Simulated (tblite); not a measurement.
# C4H14B10S: the cost of one run

Programs: tblite 0.8.0 and PySCF 2.14.0, with routines of our own; each step states its level. All values are computed. Atoms count from 0.

### 1 The system as given

29 atoms, charge 0, multiplicity 1; geometry from: force field, distance geometry or constructed start.

### 2 Optimising the geometry with GFN2-xTB

Job settings and geometry (Å):

```
{"job": {"kind": "relax", "xc": "GFN2-xTB", "basis": "xTB"}, "charge": 0, "multiplicity": 1}
C     -0.360900     0.307900     1.267300
B      0.516000     0.859200    -0.170000
B      1.071400    -0.577600     0.722900
C     -0.366500     0.314100    -1.601200
B      0.518200    -2.008500    -0.159700
B     -1.801000    -0.575800     0.719300
B     -0.365700    -1.458600     1.265600
B     -1.247400     0.859300    -0.161600
B      1.068900    -0.577400    -1.048500
B     -0.368600    -1.461100    -1.593400
B     -1.252900    -2.008500    -0.165200
B     -1.800200    -0.577300    -1.048100
H     -0.369200     0.883400     2.201100
H     -0.363600     0.882100    -2.524900
H      1.132100    -2.997500    -0.162900
H     -2.794900    -0.574700     1.343400
H     -0.365400    -2.073500     2.265100
H     -1.867000     1.848500    -0.164100
H      2.060800    -0.573500    -1.660700
H     -0.363000    -2.074500    -2.587600
H     -1.868200    -2.998800    -0.161600
H     -2.793900    -0.573800    -1.663400
S      2.677300    -0.570700     1.722200
H      2.804800     0.816000     1.593600
C      1.360900     2.220300    -0.162200
C      1.060400     3.186400     0.703100
H      2.173100     2.348400    -0.872100
H      1.636600     4.110800     0.701400
H      0.255700     3.062900     1.408400
```

Run with:

```console
OMP_NUM_THREADS=1 python large_run.py task.json out
```

The driver reads the jobs from task.json and runs them one after another.

**Question.** How long does this first job take on 1 thread of Arm Neoverse N1, shared host, and how much memory does it need?

About 3 s, with a peak of 0.16 GiB.
